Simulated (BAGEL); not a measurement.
# C3H3BN2 (SMILES CB(C#N)C#N) at HF/STO-3G (density fitting with cc-pvqz-jkfit)

What is the vertical singlet–triplet gap of C3H3BN2 at HF/STO-3G (density fitting with cc-pvqz-jkfit)? 

Program for the calculation: BAGEL 1.2.2.

3 further runs of the same task are left out: 2 that didn't finish, 1 set aside as unsound or not needed.

## 1. The molecule

C3H3BN2: 9 atoms, total charge 0, spin state singlet. SMILES: `CB(C#N)C#N`. Geometry: relaxed at PBE0-D4/def2-TZVP.

Bond lengths: C1–B2 1.544 Å, B2–C3 1.532 Å, C3–N4 1.152 Å, B2–C5 1.532 Å, C5–N6 1.152 Å, C1–H7 1.102 Å, C1–H8 1.090 Å, C1–H9 1.090 Å. Some angles: C1–B2–C3 121.5°, C1–B2–C5 121.5°, C3–B2–C5 116.9°, B2–C3–N4 178.2°, B2–C5–N6 178.3°, B2–C1–H7 105.6°, B2–C1–H8 113.4°, B2–C1–H9 113.5°, H7–C1–H8 106.3°, H7–C1–H9 106.4°.

## 2. The energy at HF/STO-3G (density fitting with cc-pvqz-jkfit)

The input, input.json:

```json
{ "bagel": [

{
  "title": "molecule",
  "basis": "sto-3g",
  "df_basis": "cc-pvqz-jkfit",
  "angstrom": true,
  "geometry": [
    { "atom": "C", "xyz": [      -0.394000,      -0.580900,       0.985200 ] },
    { "atom": "B", "xyz": [       0.161500,       0.158400,      -0.251000 ] },
    { "atom": "C", "xyz": [       0.828000,      -0.599000,      -1.404100 ] },
    { "atom": "N", "xyz": [       1.327400,      -1.198500,      -2.252300 ] },
    { "atom": "C", "xyz": [       0.022200,       1.676300,      -0.406500 ] },
    { "atom": "N", "xyz": [      -0.094800,       2.819700,      -0.490600 ] },
    { "atom": "H", "xyz": [      -1.433900,      -0.843700,       0.730200 ] },
    { "atom": "H", "xyz": [       0.116700,      -1.521300,       1.194100 ] },
    { "atom": "H", "xyz": [      -0.444700,       0.042800,       1.878000 ] }
  ]
},

{
  "title": "hf"
},

{
  "title": "print",
  "file": "orbitals.molden",
  "orbitals": true
}

]}
```

On the command line:

```console
$ BAGEL_NUM_THREADS=1 BAGEL input.json > input.out
```

What it wrote:

```text
* using 1 threads per process

  ===============================================================
  ===============================================================

  *** Geometry ***

  { "atom" : "C", "xyz" : [     -0.744552,     -1.097742,      1.861758 ] },
  { "atom" : "B", "xyz" : [      0.305191,      0.299333,     -0.474321 ] },
  { "atom" : "C", "xyz" : [      1.564693,     -1.131946,     -2.653364 ] },
  { "atom" : "N", "xyz" : [      2.508422,     -2.264837,     -4.256230 ] },
  { "atom" : "C", "xyz" : [      0.041952,      3.167748,     -0.768174 ] },
  { "atom" : "N", "xyz" : [     -0.179146,      5.328461,     -0.927100 ] },
  { "atom" : "H", "xyz" : [     -2.709678,     -1.594362,      1.379878 ] },
  { "atom" : "H", "xyz" : [      0.220531,     -2.874840,      2.256522 ] },
  { "atom" : "H", "xyz" : [     -0.840361,      0.080880,      3.548906 ] },

  Number of auxiliary basis functions:      789

  Since a DF basis is specified, we compute 2- and 3-index integrals:
    o Being stored without compression. Storage requirement is 0.007 GB

  Number of basis functions:       33
  Number of electrons      :       40

    * METHOD: MOLECULE                             0.40

  *** RHF ***

  === Nuclear Repulsion ===
   159.2929053776

      * DIIS with orbital gradients will be used.

  === RHF iteration (sto-3g) ===
      0       -245.58267612          0.03059066           0.03
      1       -245.61772908          0.03011347           0.03
      2       -245.80483215          0.00186336           0.03
      3       -245.80690308          0.00042171           0.03
      4       -245.80701724          0.00020453           0.03
      5       -245.80705539          0.00008823           0.03
      6       -245.80706312          0.00003523           0.03
      7       -245.80706441          0.00000481           0.03
      8       -245.80706442          0.00000248           0.03
      9       -245.80706442          0.00000064           0.03
     10       -245.80706442          0.00000026           0.03
     11       -245.80706442          0.00000014           0.03
     12       -245.80706442          0.00000004           0.03
     13       -245.80706442          0.00000001           0.03
     14       -245.80706442          0.00000001           0.03
    * SCF iteration converged.

    * Permanent dipole moment:
           (    0.423351,     0.545537,    -0.900836) a.u.

    * METHOD: HF                                   0.48

    * METHOD: PRINT                                0.00

  ===============================================================
```

Wall time 1.1 s (1 thread of Intel Xeon 6975P-C (Granite Rapids), shared host); peak memory 0.085 GiB.

## 3. The triplet

The input, input.json:

```json
{ "bagel" : [

{
  "title" : "molecule",
  "basis" : "sto-3g",
  "df_basis" : "cc-pvqz-jkfit",
  "angstrom" : true,
  "geometry" : [
    { "atom" : "C", "xyz" : [      -0.394000,      -0.580900,       0.985200 ] },
    { "atom" : "B", "xyz" : [       0.161500,       0.158400,      -0.251000 ] },
    { "atom" : "C", "xyz" : [       0.828000,      -0.599000,      -1.404100 ] },
    { "atom" : "N", "xyz" : [       1.327400,      -1.198500,      -2.252300 ] },
    { "atom" : "C", "xyz" : [       0.022200,       1.676300,      -0.406500 ] },
    { "atom" : "N", "xyz" : [      -0.094800,       2.819700,      -0.490600 ] },
    { "atom" : "H", "xyz" : [      -1.433900,      -0.843700,       0.730200 ] },
    { "atom" : "H", "xyz" : [       0.116700,      -1.521300,       1.194100 ] },
    { "atom" : "H", "xyz" : [      -0.444700,       0.042800,       1.878000 ] }
  ]
},

{ "title" : "uhf", "charge" : 0, "nopen" : 2 },

{ "title" : "print", "file" : "orbitals.molden", "orbitals" : true }

]}
```

On the command line:

```console
$ BAGEL_NUM_THREADS=1 BAGEL input.json > input.out
```

What it wrote:

```text
* using 1 threads per process

  ===============================================================
  ===============================================================

  *** Geometry ***

  { "atom" : "C", "xyz" : [     -0.744552,     -1.097742,      1.861758 ] },
  { "atom" : "B", "xyz" : [      0.305191,      0.299333,     -0.474321 ] },
  { "atom" : "C", "xyz" : [      1.564693,     -1.131946,     -2.653364 ] },
  { "atom" : "N", "xyz" : [      2.508422,     -2.264837,     -4.256230 ] },
  { "atom" : "C", "xyz" : [      0.041952,      3.167748,     -0.768174 ] },
  { "atom" : "N", "xyz" : [     -0.179146,      5.328461,     -0.927100 ] },
  { "atom" : "H", "xyz" : [     -2.709678,     -1.594362,      1.379878 ] },
  { "atom" : "H", "xyz" : [      0.220531,     -2.874840,      2.256522 ] },
  { "atom" : "H", "xyz" : [     -0.840361,      0.080880,      3.548906 ] },

  Number of auxiliary basis functions:      789

  Since a DF basis is specified, we compute 2- and 3-index integrals:
    o Being stored without compression. Storage requirement is 0.007 GB

  Number of basis functions:       33
  Number of electrons      :       40

    * METHOD: MOLECULE                             0.43

  *** Open-shell HF ***

  === Nuclear Repulsion ===
   159.2929053776

      * DIIS with orbital gradients will be used.

  === UHF iteration (sto-3g) ===
      0       -245.34229395          0.05187064           0.06
      1       -245.36747416          0.05678309           0.05
      2       -245.37671564          0.05654452           0.05
      3       -245.57344831          0.00225150           0.05
      4       -245.57948682          0.00137974           0.05
      5       -245.58295167          0.00104656           0.05
      6       -245.58575501          0.00086797           0.05
      7       -245.58854052          0.00066871           0.06
      8       -245.59142384          0.00039626           0.06
      9       -245.59188533          0.00030576           0.06
     10       -245.59205450          0.00024914           0.06
     11       -245.59210434          0.00018391           0.06
     12       -245.59214946          0.00010541           0.06
     13       -245.59216787          0.00005673           0.06
     14       -245.59217201          0.00003598           0.06
     15       -245.59217449          0.00002072           0.06
     16       -245.59217533          0.00001270           0.06
     17       -245.59217568          0.00000545           0.06
     18       -245.59217571          0.00000326           0.06
     19       -245.59217573          0.00000252           0.06
     20       -245.59217574          0.00000191           0.06
     21       -245.59217574          0.00000141           0.06
     22       -245.59217575          0.00000096           0.06
     23       -245.59217575          0.00000062           0.06
     24       -245.59217575          0.00000048           0.06
     25       -245.59217575          0.00000037           0.06
     26       -245.59217575          0.00000028           0.06
     27       -245.59217575          0.00000019           0.06
     28       -245.59217575          0.00000014           0.06
     29       -245.59217575          0.00000011           0.06
     30       -245.59217575          0.00000008           0.06
     31       -245.59217575          0.00000006           0.06
     32       -245.59217575          0.00000005           0.06
     33       -245.59217575          0.00000004           0.06
     34       -245.59217575          0.00000004           0.06
     35       -245.59217575          0.00000003           0.06
     36       -245.59217575          0.00000002           0.06
     37       -245.59217575          0.00000002           0.06
     38       -245.59217575          0.00000002           0.06
     39       -245.59217575          0.00000001           0.06
     40       -245.59217575          0.00000001           0.06
     41       -245.59217575          0.00000001           0.06
    * SCF iteration converged.

    * S^2 (UHF) is 2.4536

    * Permanent dipole moment:
           (    0.717166,     0.955471,    -1.599392) a.u.

    * METHOD: UHF                                  2.47

    * METHOD: PRINT                                0.00

  ===============================================================
```

Run time: 3.3 s. Hardware: 1 thread of Intel Xeon 6975P-C (Granite Rapids), shared host; peak memory 0.083 GiB.

## 4. Summary of results

At HF/STO-3G (density fitting with cc-pvqz-jkfit):

| quantity | value |
| --- | --- |
| singlet: total energy | -245.80706 Eh |
| singlet: dipole moment | 2.89 D |
| singlet: HOMO energy | -11.65 eV |
| singlet: LUMO energy | 3.24 eV |
| singlet: HOMO–LUMO gap | 14.90 eV |
| triplet: total energy | -245.59218 Eh |
| triplet: dipole moment | 5.07 D |
| triplet: ⟨S²⟩ | 2.454 |
| vertical energy of the triplet above the singlet | 5.847 eV |

**Reading.** At this shape the triplet lies 5.85 eV (135 kcal/mol) above the singlet. In a minimal basis such a difference can be off by several eV, whatever the method. ⟨S²⟩ (triplet) is 2.45 where a pure triplet has 2.00: the reference is spin-contaminated.
